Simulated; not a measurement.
# RbTaP2: from a guess to a relaxed structure, part 2 of 2

The task: take a trial cell of RbTaP2 to zero force and stress.

DFT PBE, scalar-relativistic, plane waves, PAW. Earlier steps stand in the parts before.

### Step 4. Relaxation on the finer mesh

The end of the coarse run is made exact in the group found at a tolerance of 0.06 Å and reduced to its primitive cell.

Contents of input.yaml:

```yaml
crystal:
  lattice:
    - [4.8233746506, 0.0, 0.0]
    - [0.0, 4.8233746506, 0.0]
    - [0.0, 0.0, 5.1816530399]
  atoms:
    - { symbol: Rb, position: [0.5, 0.5, 0.5] }
    - { symbol: Ta, position: [0.0, 0.0, 0.0] }
    - { symbol: P, position: [0.5, 0.0, 0.0] }
    - { symbol: P, position: [0.0, 0.5, 0.0] }
basis:
  ecutwfc: 420
kpoints:
  mp_grid: { grid: [10, 10, 10] }
hamiltonian:
  xc: pbe
scf:
  occupations: { method: gaussian, width: 0.1 }
output:
  forces: true
  stress: true
  eigenvalues: true
relax:
  adjacent_minimum: "off"
  f_tol: 0.01
  max_steps: 80
  cell: { stress_tol: 0.05 }
```

Command:

```bash
$ dft run input.yaml --threads 1 --pin off --max-ram 2048MiB --backend cpu --events-out ev --progress --plain --runs-dir out
```

What it wrote:

```text
Warning: RAYON_NUM_THREADS=1 ignored (pool sized by the plan → 1); use --threads N
Engine: dft, x86_64-unknown-linux-gnu
Pseudopotentials: kind: paw
Pseudopotential: Rb, paw, valence charge 9, recommended cutoff 420 eV (normal), Rb.paw
Pseudopotential: Ta, paw, valence charge 13, recommended cutoff 420 eV (normal), Ta.paw
Pseudopotential: P, paw, valence charge 5, recommended cutoff 420 eV (normal), P.paw
Functional definition: PBE
  parameter kappa = 0.804
  parameter beta = 0.06672455060314922
  exchange = pbe_x(kappa = kappa, mu = beta*pi^2/3)
  correlation = pbe_c(beta = beta)
Crystal: 4 atoms, lattice volume = 120.551 Å³
Basis set: ecut = 420 eV, 2325 PW (Γ), exchange–correlation on 72×72×72 points (8 copies of the dense FFT grid, shifted against one another)
Bands: 20, of which v1, the nominal top of the filled ones, is band 16 counted from 1 (15 counted from 0)
Symmetry: 16 space group operations
Space group: P4/mmm (ITA 123), of the structure as read, at distance tolerance 4.9e-5 Å
k-points: 126 of 1000
Non-local potential: Rb, projectors of the file, l = 0: 3, l = 1: 2, l = 2: 2
Non-local potential: Ta, projectors of the file, l = 0: 3, l = 1: 2, l = 2: 2, l = 3: 1
Non-local potential: P, projectors of the file, l = 0: 2, l = 1: 2, l = 2: 2
PAW form: soft (Blöchl's): semilocal exchange-correlation on the pseudo side does not see the compensation charge
PAW one-centre angular grid: Rb, 110 points (default); XC on 64 Gauss nodes
PAW one-centre angular grid: Ta, 590 points (default); XC on 64 Gauss nodes
PAW one-centre angular grid: P, 110 points (default); XC on 64 Gauss nodes
Initial density: superposition of atomic densities (neutral atoms: chi_scale 0, normalization atom), corrected by the library's trained network
Initial wavefunctions: pseudopotential atomic-orbital guess
Functional: x = pbe(κ = 0.804, μ = 0.2195149727645171), c = pbe(β = 0.06672455060314922)
SCF iter   1: F=—  HF=-14710.505524 eV  |F-HF|=—  |Δ(HF+E_count)|=         —  Δρ=7.35e-3  dr2=1.12e-1  ethr=1.77e-3  ⟨swp⟩=6.8  Hψ=14384  notcnv=0
preconditioner: auto → LDOS  [metal: Δε(μ)=0.015 eV  Ē_g=7.444 eV  σ=0.100 eV  W_gap=0.09  n_scr=18 (ndim 8)  ℏωp=15.9 eV  f_vac=0.011  D(μ)=4.67/eV (n_scr^D=32)  β→1.0]
SCF iter   2: F=—  HF=-14710.488122 eV  |F-HF|=—  |Δ(HF+E_count)|=   1.74e-2  Δρ=2.30e-3  dr2=5.35e-3  ethr=3.51e-4  ⟨swp⟩=2.4  Hψ=4926  notcnv=0  defer=5
preconditioner: auto → Kerker (q_TF=auto, 2.187 Å⁻¹)  [metal: Δε(μ)=0.002 eV  Ē_g=7.466 eV  σ=0.100 eV  W_gap=0.01  n_scr=18 (ndim 8)  ℏωp=15.9 eV  f_vac=0.001  D(μ)=4.98/eV (n_scr^D=32)  β→0.5]
SCF iter   3: F=—  HF=-14710.488365 eV  |F-HF|=—  |Δ(HF+E_count)|=   2.43e-4  Δρ=9.12e-4  dr2=1.81e-3  ethr=1.67e-5  ⟨swp⟩=3.0  Hψ=4957  notcnv=0  defer=5
SCF iter   4: F=—  HF=-14710.488654 eV  |F-HF|=—  |Δ(HF+E_count)|=   2.89e-4  Δρ=2.84e-4  dr2=2.87e-4  ethr=5.66e-6  ⟨swp⟩=1.5  Hψ=2576  notcnv=0  defer=5
SCF iter   5: F=—  HF=-14710.488721 eV  |F-HF|=—  |Δ(HF+E_count)|=   6.73e-5  Δρ=1.03e-4  dr2=2.00e-5  ethr=8.98e-7  ⟨swp⟩=2.0  Hψ=3045  notcnv=0  defer=5
SCF iter   6: F=—  HF=-14710.488724 eV  |F-HF|=—  |Δ(HF+E_count)|=   2.94e-6  Δρ=2.02e-5  dr2=1.21e-6  ethr=6.26e-8  ⟨swp⟩=2.2  Hψ=3682  notcnv=0  defer=5
SCF iter   7: F=-14710.488725 eV  HF=-14710.488725 eV  |F-HF|=1.48e-8  |Δ(HF+E_count)|=   6.79e-7  Δρ=6.04e-6  dr2=7.79e-8  ethr=3.13e-10  ⟨swp⟩=6.3  Hψ=15210  notcnv=0
SCF 1 converged in 7 iterations: F = -14710.488725 eV  dr2 = 7.79e-8
relax step   1: F+E_penalty+E_count = -14710.48872497 eV  Δ(F+E_penalty+E_count) = +0.000e0 eV  max|allowed force component| = 3.081e-30 eV/Å  Δτ_max = 0.0000 Å  P = +0.049 GPa  Ω = 120.551 Å³  (7 SCF iters, dr2 threshold 1.00e-7 eV, accepted)
Crystal: 4 atoms, lattice volume = 120.411 Å³
Basis set: ecut = 420 eV, 2341 PW (Γ), exchange–correlation on 72×72×72 points (8 copies of the dense FFT grid, shifted against one another)
Initial density: handed on by an earlier stage of this run
Initial wavefunctions: those handed on with the density
iter 1 solved again at ethr=2.74e-6 eV; its pass at ethr=3.10e-3 eV (dr2=8.78e-4 eV) is discarded
SCF iter   1: F=—  HF=-14710.489489 eV  |F-HF|=—  |Δ(HF+E_count)|=         —  Δρ=4.61e-4  dr2=7.62e-4  ethr=2.74e-6  ⟨swp⟩=3.0  Hψ=15427  notcnv=0
preconditioner: auto → Kerker (q_TF=auto, 2.188 Å⁻¹)  [metal: Δε(μ)=0.003 eV  Ē_g=7.449 eV  σ=0.100 eV  W_gap=0.02  n_scr=18 (ndim 8)  ℏωp=15.9 eV  f_vac=0.000  D(μ)=4.91/eV (n_scr^D=32)]
SCF iter   2: F=—  HF=-14710.489424 eV  |F-HF|=—  |Δ(HF+E_count)|=   6.57e-5  Δρ=1.79e-4  dr2=1.24e-4  ethr=2.38e-6  ⟨swp⟩=1.3  Hψ=2567  notcnv=0
SCF iter   3: F=—  HF=-14710.489406 eV  |F-HF|=—  |Δ(HF+E_count)|=   1.82e-5  Δρ=4.56e-5  dr2=6.19e-6  ethr=3.87e-7  ⟨swp⟩=1.8  Hψ=2890  notcnv=0
SCF iter   4: F=—  HF=-14710.489395 eV  |F-HF|=—  |Δ(HF+E_count)|=   1.04e-5  Δρ=2.07e-5  dr2=1.15e-6  ethr=1.93e-8  ⟨swp⟩=2.1  Hψ=3684  notcnv=0
iter 5 did not close the SCF: its close was put off for the readings that it lacked (scf_convergence_deferred on its scf_iter line)
SCF iter   5: F=-14710.489395 eV  HF=-14710.489395 eV  |F-HF|=4.67e-8  |Δ(HF+E_count)|=   1.01e-7  Δρ=5.85e-6  dr2=1.14e-7  ethr=3.60e-9  ⟨swp⟩=1.8  Hψ=3082  notcnv=0
SCF iter   6: F=-14710.489395 eV  HF=-14710.489395 eV  |F-HF|=2.51e-10  |Δ(HF+E_count)|=   2.02e-8  Δρ=1.65e-6  dr2=5.46e-9  ethr=3.56e-10  ⟨swp⟩=4.4  Hψ=12678  notcnv=0
SCF 2 converged in 6 iterations: F = -14710.489395 eV  dr2 = 5.46e-9
relax step   2: F+E_penalty+E_count = -14710.48939507 eV  Δ(F+E_penalty+E_count) = -6.701e-4 eV  max|allowed force component| = 6.114e-30 eV/Å  Δτ_max = 0.0000 Å  P = -0.096 GPa  Ω = 120.411 Å³  energy of the carried Pulay correction = +1.044e-5 eV  (6 SCF iters, dr2 threshold 1.16e-7 eV, accepted)
Crystal: 4 atoms, lattice volume = 119.568 Å³
Basis set: ecut = 420 eV, 2333 PW (Γ), exchange–correlation on 72×72×72 points (8 copies of the dense FFT grid, shifted against one another)
iter 1 solved again at ethr=2.80e-6 eV; its pass at ethr=3.10e-3 eV (dr2=8.97e-4 eV) is discarded
SCF iter   1: F=—  HF=-14710.490143 eV  |F-HF|=—  |Δ(HF+E_count)|=         —  Δρ=4.91e-4  dr2=8.05e-4  ethr=2.80e-6  ⟨swp⟩=2.4  Hψ=16927  notcnv=0
preconditioner: auto → Kerker (q_TF=auto, 2.190 Å⁻¹)  [metal: Δε(μ)=0.004 eV  Ē_g=7.439 eV  σ=0.100 eV  W_gap=0.02  n_scr=18 (ndim 8)  ℏωp=15.9 eV  f_vac=0.000  D(μ)=4.85/eV (n_scr^D=32)]
SCF iter   2: F=—  HF=-14710.490084 eV  |F-HF|=—  |Δ(HF+E_count)|=   6.00e-5  Δρ=2.14e-4  dr2=1.51e-4  ethr=2.52e-6  ⟨swp⟩=1.0  Hψ=2521  notcnv=0
SCF iter   3: F=—  HF=-14710.490074 eV  |F-HF|=—  |Δ(HF+E_count)|=   9.88e-6  Δρ=5.50e-5  dr2=6.16e-6  ethr=4.71e-7  ⟨swp⟩=1.2  Hψ=2563  notcnv=0
SCF iter   4: F=—  HF=-14710.490063 eV  |F-HF|=—  |Δ(HF+E_count)|=   1.09e-5  Δρ=1.52e-5  dr2=5.69e-7  ethr=1.93e-8  ⟨swp⟩=2.5  Hψ=4066  notcnv=0
iter 5 did not close the SCF: its close was put off for the readings that it lacked (scf_convergence_deferred on its scf_iter line)
SCF iter   5: F=-14710.490063 eV  HF=-14710.490063 eV  |F-HF|=8.18e-9  |Δ(HF+E_count)|=   1.49e-8  Δρ=4.33e-6  dr2=6.25e-8  ethr=1.78e-9  ⟨swp⟩=2.7  Hψ=3862  notcnv=0
SCF iter   6: F=-14710.490063 eV  HF=-14710.490063 eV  |F-HF|=1.76e-9  |Δ(HF+E_count)|=   3.40e-9  Δρ=1.13e-6  dr2=2.61e-9  ethr=1.95e-10  ⟨swp⟩=4.3  Hψ=12059  notcnv=0
SCF 3 converged in 6 iterations: F = -14710.490063 eV  dr2 = 2.61e-9
relax step   3: F+E_penalty+E_count = -14710.49006275 eV  Δ(F+E_penalty+E_count) = -6.677e-4 eV  max|allowed force component| = 3.560e-29 eV/Å  Δτ_max = 0.0000 Å  P = -0.051 GPa  Ω = 119.568 Å³  energy of the carried Pulay correction = +8.788e-5 eV  (6 SCF iters, dr2 threshold 7.61e-8 eV, accepted)
Crystal: 4 atoms, lattice volume = 119.311 Å³
iter 1 solved again at ethr=1.22e-7 eV; its pass at ethr=3.10e-3 eV (dr2=3.90e-5 eV) is discarded
SCF iter   1: F=—  HF=-14710.490130 eV  |F-HF|=—  |Δ(HF+E_count)|=         —  Δρ=8.77e-5  dr2=1.91e-5  ethr=1.22e-7  ⟨swp⟩=3.0  Hψ=16407  notcnv=0
preconditioner: auto → Kerker (q_TF=auto, 2.191 Å⁻¹)  [metal: Δε(μ)=0.004 eV  Ē_g=7.435 eV  σ=0.100 eV  W_gap=0.02  n_scr=18 (ndim 8)  ℏωp=15.9 eV  f_vac=0.000  D(μ)=4.86/eV (n_scr^D=32)]
SCF iter   2: F=—  HF=-14710.490120 eV  |F-HF|=—  |Δ(HF+E_count)|=   1.02e-5  Δρ=4.46e-5  dr2=4.57e-6  ethr=5.97e-8  ⟨swp⟩=1.0  Hψ=2522  notcnv=0
SCF iter   3: F=—  HF=-14710.490120 eV  |F-HF|=—  |Δ(HF+E_count)|=   3.82e-8  Δρ=9.84e-6  dr2=2.33e-7  ethr=1.43e-8  ⟨swp⟩=1.7  Hψ=2619  notcnv=0
SCF iter   4: F=—  HF=-14710.490120 eV  |F-HF|=—  |Δ(HF+E_count)|=   7.07e-9  Δρ=3.04e-6  dr2=2.23e-8  ethr=7.28e-10  ⟨swp⟩=2.8  Hψ=4445  notcnv=0
iter 5 did not close the SCF: its close was put off for the readings that it lacked (scf_convergence_deferred on its scf_iter line)
SCF iter   5: F=-14710.490120 eV  HF=-14710.490120 eV  |F-HF|=7.31e-10  |Δ(HF+E_count)|=   1.14e-9  Δρ=1.15e-6  dr2=3.40e-9  ethr=6.96e-11  ⟨swp⟩=2.7  Hψ=3992  notcnv=0
SCF iter   6: F=-14710.490120 eV  HF=-14710.490120 eV  |F-HF|=9.09e-11  |Δ(HF+E_count)|=   1.31e-9  Δρ=3.20e-7  dr2=2.17e-10  ethr=1.06e-11  ⟨swp⟩=3.8  Hψ=11251  notcnv=0
SCF 4 converged in 6 iterations: F = -14710.490120 eV  dr2 = 2.17e-10
relax step   4: F+E_penalty+E_count = -14710.49011967 eV  Δ(F+E_penalty+E_count) = -5.691e-5 eV  max|allowed force component| = 1.509e-29 eV/Å  Δτ_max = 0.0000 Å  P = -0.002 GPa  Ω = 119.311 Å³  energy of the carried Pulay correction = +1.121e-4 eV  (6 SCF iters, dr2 threshold 8.10e-9 eV, accepted)
Initial wavefunctions: pseudopotential atomic-orbital guess (no wavefunctions were taken with the density)
iter 1 solved again at ethr=9.08e-9 eV; its pass at ethr=3.10e-3 eV (dr2=2.91e-6 eV) is discarded
SCF iter   1: F=—  HF=-14710.490014 eV  |F-HF|=—  |Δ(HF+E_count)|=         —  Δρ=3.05e-5  dr2=3.47e-8  ethr=9.08e-9  ⟨swp⟩=6.1  Hψ=24822  notcnv=0
preconditioner: auto → Kerker (q_TF=auto, 2.191 Å⁻¹)  [metal: Δε(μ)=0.004 eV  Ē_g=7.434 eV  σ=0.100 eV  W_gap=0.02  n_scr=18 (ndim 8)  ℏωp=15.9 eV  f_vac=0.000  D(μ)=4.86/eV (n_scr^D=32)]
SCF iter   2: F=—  HF=-14710.490021 eV  |F-HF|=—  |Δ(HF+E_count)|=   6.69e-6  Δρ=1.55e-5  dr2=9.15e-9  ethr=1.08e-10  ⟨swp⟩=2.8  Hψ=5102  notcnv=0
SCF iter   3: F=—  HF=-14710.490027 eV  |F-HF|=—  |Δ(HF+E_count)|=   5.68e-6  Δρ=4.70e-7  dr2=8.14e-11  ethr=2.86e-11  ⟨swp⟩=2.0  Hψ=4462  notcnv=0
iter 4 did not close the SCF: its close was put off for the readings that it lacked (scf_convergence_deferred on its scf_iter line)
SCF iter   4: F=-14710.490027 eV  HF=-14710.490027 eV  |F-HF|=6.91e-11  |Δ(HF+E_count)|=   2.23e-9  Δρ=1.37e-7  dr2=1.95e-11  ethr=1.00e-12  ⟨swp⟩=1.8  Hψ=2866  notcnv=0
iter 5 did not close the SCF: its close was put off for the readings that it lacked (scf_convergence_deferred on its scf_iter line)
SCF iter   5: F=-14710.490027 eV  HF=-14710.490027 eV  |F-HF|=0.00e0  |Δ(HF+E_count)|=  8.00e-11  Δρ=3.56e-8  dr2=2.65e-12  ethr=1.00e-12  ⟨swp⟩=1.0  Hψ=2524  notcnv=0
iter 6 did not close the SCF: its close was put off for the readings that it lacked (scf_convergence_deferred on its scf_iter line)
SCF iter   6: F=-14710.490027 eV  HF=-14710.490027 eV  |F-HF|=7.28e-12  |Δ(HF+E_count)|=  5.46e-12  Δρ=1.16e-8  dr2=3.61e-13  ethr=1.00e-12  ⟨swp⟩=1.0  Hψ=2523  notcnv=0
iter 7 did not close the SCF: its close was put off for the readings that it lacked (scf_convergence_deferred on its scf_iter line)
SCF iter   7: F=-14710.490027 eV  HF=-14710.490027 eV  |F-HF|=3.64e-12  |Δ(HF+E_count)|=  5.46e-12  Δρ=3.44e-9  dr2=1.71e-14  ethr=1.00e-12  ⟨swp⟩=1.0  Hψ=2526  notcnv=0
SCF iter   8: F=-14710.490027 eV  HF=-14710.490027 eV  |F-HF|=3.64e-12  |Δ(HF+E_count)|=  1.82e-12  Δρ=7.60e-10  dr2=1.16e-15  ethr=1.00e-12  ⟨swp⟩=3.9  Hψ=8920  notcnv=0
SCF 5 converged in 8 iterations: F = -14710.490027 eV  dr2 = 1.16e-15
relax step   5: F+E_penalty+E_count = -14710.49002667 eV  Δ(F+E_penalty+E_count) = +9.300e-5 eV  max|allowed force component| = 1.210e-29 eV/Å  Δτ_max = 0.0000 Å  P = -0.004 GPa  Ω = 119.311 Å³  stress off target by 4.28e-3 GPa  SCF on the basis re-selected at this cell (its energy is not comparable with the rows above)  (8 SCF iters)
basis re-selected at this cell: Δ(F+E_penalty+E_count) = +9.300e-5 eV, ΔP = -0.001 GPa vs the last step (what re-selecting the basis moved, of the pressure what is left beyond the Pulay correction that the steps carried, after the strain that the cell walked since its last selection, with what the two solves' SCF thresholds leave and, on support functions, any second-order correction that the steps lacked; it is no measure of the basis error at this ecutwfc). This SCF's stress stands 4.28e-3 GPa from its target on what of the cell is left free (relax.cell.stress_tol is 5.00e-2 GPa) and its largest allowed force component is 1.21e-29 eV/Å (relax.f_tol is 1.00e-2 eV/Å): within both
SCF converged after 8 iterations
Free energy (F): -14710.490027 eV
Harris-Foulkes:  -14710.490027 eV  (|F-HF|=3.64e-12)
Internal energy: -14710.465734 eV  (E = F + TS)
E sigma→0 (E₀):  -14710.477881 eV
Entropy (-TS):   -0.024292 eV (-6.073 meV/atom)
Fermi energy:    5.981522 eV
--- Per-component energies (eV) ---
  E_band       = -337.838911
  E_kinetic    = 694.618978
  E_local      = -1948.531480  (includes V_loc(G=0)·N_el)
  E_nonlocal   = 255.775661
  E_hartree    = 641.621132
  E_xc         = -468.869131
  E_vxc        = -458.137841  (∫ρ·V_xc dr)
  E_paw        = -12153.206897  (= ΣΔE_a)
  E_vpaw       = -164.806639  (= ΣTr[D̂ρ^β])
  E_aug_tail   = 0.000148  (compensation charges beyond the density's cutoff)
  E_ewald      = -1731.874144
  E_smearing   = -0.024292  (= −TS)
  E_closure    = 0.000000  (closes the sum)
  Σ components = -14710.490027   (vs F -14710.490027, Δ=0.00e0)
--- Forces (eV/Å), atoms counted from 1 ---
  atom   1  Rb     0.00000000    -0.00000000     0.00000000
  atom   2  Ta     0.00000000    -0.00000000     0.00000000
  atom   3  P      0.00000000    -0.00000000     0.00000000
  atom   4  P      0.00000000     0.00000000     0.00000000
  max |Σ_I F_I| component: 2.10e-29 eV/Å
--- Stress (GPa, compression-positive) ---
       -0.004279       0.000000       0.000000
        0.000000      -0.004279       0.000000
        0.000000       0.000000      -0.003009
  P = ⅓ Tr σ = -0.0039 GPa (-0.039 kbar)
--- Band table (eV; the first three rows and the last of 126) ---
  k-point 0: bands = ["-62.3125", "-28.9017", "-28.8128", "-28.8128", "-20.4991", "-5.0273", "-4.6776", "-4.6289", "-4.6289", "-3.4600", "3.6095", "3.6095", "4.2737", "5.1874", "5.5104", "5.8175", "6.0660", "6.0660", "6.7061", "6.7061"]
  k-point 1: bands = ["-62.3125", "-28.9018", "-28.8128", "-28.8128", "-20.4989", "-5.1417", "-4.6274", "-4.6274", "-4.5491", "-3.4571", "3.5961", "3.5961", "4.0782", "5.3876", "5.5139", "5.7488", "6.0548", "6.0548", "6.7013", "6.7013"]
  k-point 2: bands = ["-62.3125", "-28.9019", "-28.8128", "-28.8128", "-20.4983", "-5.3164", "-4.6237", "-4.6237", "-4.3366", "-3.4493", "3.5613", "3.5613", "3.7234", "5.5230", "5.5837", "5.7709", "6.0283", "6.0283", "6.6868", "6.6868"]
  k-point 125: bands = ["-62.3123", "-28.9019", "-28.8199", "-28.8199", "-20.4914", "-4.7478", "-4.7180", "-4.7180", "-3.2770", "-3.2770", "0.5365", "2.0546", "2.2084", "3.5631", "3.5631", "6.7728", "7.1694", "7.6784", "9.3521", "9.3521"]
--- Relaxed structure (4 steps of the walk, 4 accepted, 1 SCFs on fresh bases) ---
  F+E_penalty+E_count = -14710.49002667 eV   max|allowed force component| = 1.210e-29 eV/Å   (the final SCF, on the basis selected at the relaxed cell)
  cell:  # Å, volume = 119.3112 Å³
    - [4.830721939726693, 0.0, 0.0]
    - [0.0, 4.830721939726693, 0.0]
    - [0.0, 0.0, 5.112778874508272]
  atoms:
    - { symbol: Rb, position: [0.5, 0.5, 0.49999999999999994] }
    - { symbol: Ta, position: [-6.004961858116949e-36, -8.968449528356481e-37, 0.0] }
    - { symbol: P, position: [0.5, 3.8993258818941223e-38, 0.0] }
    - { symbol: P, position: [7.096773105047303e-36, 0.5, 0.0] }
```

It took 97 s on 1 thread of Intel Xeon Platinum 8259CL at 2.50GHz (Skylake/Cascade Lake), shared host; peak memory 0.62 GiB.

Relaxation path:

| step | E - E(step 1) (eV/cell) | largest force component (eV/Å) | pressure (GPa) | volume (Å³) |
| --- | --- | --- | --- | --- |
| 1 | 0.0000 | 0.0000 | 0.05 | 120.55 |
| 2 | -0.0007 | 0.0000 | -0.10 | 120.41 |
| 3 | -0.0013 | 0.0000 | -0.05 | 119.57 |
| 4 | -0.0014 | 0.0000 | 0.00 | 119.31 |
| 5 | -0.0013 | 0.0000 | 0.00 | 119.31 |

Step 1 is the start. Step 5 repeats the geometry before it on a plane-wave basis chosen anew for that cell, so its energy need not be comparable with the rows above.

|  | before | after | change |
| --- | --- | --- | --- |
| a (Å) | 4.823 | 4.831 | +0.2 % |
| b (Å) | 4.823 | 4.831 | +0.2 % |
| c (Å) | 5.182 | 5.113 | -1.3 % |
| volume (Å³/atom) | 30.14 | 29.83 | -1.0 % |
| shortest distance (Å) | 2.412 | 2.415 | +0.2 % |
| space group (0.01 Å) | P4/mmm | P4/mmm | same |

Forces and stress were held to the start's 16 operations: a distortion of lower symmetry was not tested.

### Step 5. Changing settings: occupations.width 0.15, chi_scale 0.1

Contents of input.yaml:

```yaml
crystal:
  lattice:
    - [4.8307219397, 0.0, 0.0]
    - [0.0, 4.8307219397, 0.0]
    - [0.0, 0.0, 5.1127788745]
  atoms:
    - { symbol: Rb, position: [0.5, 0.5, 0.5] }
    - { symbol: Ta, position: [0.0, 0.0, 0.0] }
    - { symbol: P, position: [0.5, 0.0, 0.0] }
    - { symbol: P, position: [0.0, 0.5, 0.0] }
basis:
  ecutwfc: 420
kpoints:
  mp_grid: { grid: [10, 10, 10] }
hamiltonian:
  xc: pbe
scf:
  occupations: { method: gaussian, width: 0.15 }
  initial_density: { chi_scale: 0.1 }
output:
  forces: true
  eigenvalues: true
  stress: true
```

Command:

```bash
$ dft run input.yaml --threads 1 --pin off --max-ram 2048MiB --backend cpu --events-out ev --progress --plain --runs-dir out
```

What it wrote (excerpt; [...] marks lines left out):

```text
Warning: RAYON_NUM_THREADS=1 ignored (pool sized by the plan → 1); use --threads N
[...]
[... 5 set-up lines as earlier in the session ...]
[...]
Crystal: 4 atoms, lattice volume = 119.311 Å³
Basis set: ecut = 420 eV, 2333 PW (Γ), exchange–correlation on 72×72×72 points (8 copies of the dense FFT grid, shifted against one another)
Bands: 20, of which v1, the nominal top of the filled ones, is band 16 counted from 1 (15 counted from 0)
[... 2 set-up lines as earlier in the session ...]
k-points: 126 of 1000
[...]
SCF iter   1: F=—  HF=-14711.073091 eV  |F-HF|=—  |Δ(HF+E_count)|=         —  Δρ=3.70e-2  dr2=2.67e0  ethr=3.10e-3  ⟨swp⟩=6.9  Hψ=31350  notcnv=0
[...]
SCF iter   9: F=-14710.504528 eV  HF=-14710.504528 eV  |F-HF|=1.03e-8  |Δ(HF+E_count)|=   5.21e-8  Δρ=3.00e-6  dr2=2.87e-8  ethr=3.13e-10  ⟨swp⟩=12.3  Hψ=16666  notcnv=0
[...]
SCF converged after 9 iterations
Free energy (F): -14710.504528 eV
[...]
E sigma→0 (E₀):  -14710.479437 eV
Entropy (-TS):   -0.050183 eV (-12.546 meV/atom)
Fermi energy:    5.972388 eV
[...]
--- Forces (eV/Å), atoms counted from 1 ---
  atom   1  Rb    -0.00000000     0.00000000     0.00000000
  atom   2  Ta    -0.00000000     0.00000000     0.00000000
  atom   3  P     -0.00000000     0.00000000     0.00000000
  atom   4  P     -0.00000000     0.00000000     0.00000000
[...]
--- Stress (GPa, compression-positive) ---
       -0.019406       0.000000       0.000000
        0.000000      -0.019406       0.000000
        0.000000       0.000000       0.017253
  P = ⅓ Tr σ = -0.0072 GPa (-0.072 kbar)
--- Band table (eV; the first three rows and the last of 126) ---
[... band rows left out ...]
[...]
```

Wall time 25 s (1 thread of Intel Xeon Platinum 8259CL at 2.50GHz (Skylake/Cascade Lake), shared host); peak memory 0.62 GiB.

```tsv
run	ending	energy change	pressure (GPa)	gap (eV)	force (eV/Å)	cycles	time
step 4	converged	0	0.0	0.00	0.00	-	97 s
variant	converged	-0.4 meV/atom (σ→0)	0.0	0.00	0.00	9	25 s
```

Changing the smearing and start hardly moves the energy: -0.4 meV/atom.

### Step 6. Outcome

What follows sums up all 2 parts. Changes of volume or cell count from the first structure of part 1.

```
                              quantity                                                                      value
symmetry at the end (tolerance 0.05 Å)                                               space group P4/mmm (No. 123)
                     conventional cell  a = 4.831 Å, b = 4.831 Å, c = 5.113 Å, α = 90.00°, β = 90.00°, γ = 90.00°
                                volume                                                              29.83 Å³/atom
     energy over the elements, black P                                                              +0.12 eV/atom
                       gap on the mesh                                                               none (metal)
```

The space group P4/mmm (No. 123) is kept, and the volume per atom shrinks by 12.6 % from the first guess. The formation energy is positive, so the separate elements lie lower. No finished test with a distortion of lower symmetry is shown, so the end may be a saddle point. Spin-orbit coupling is left out for Ta.
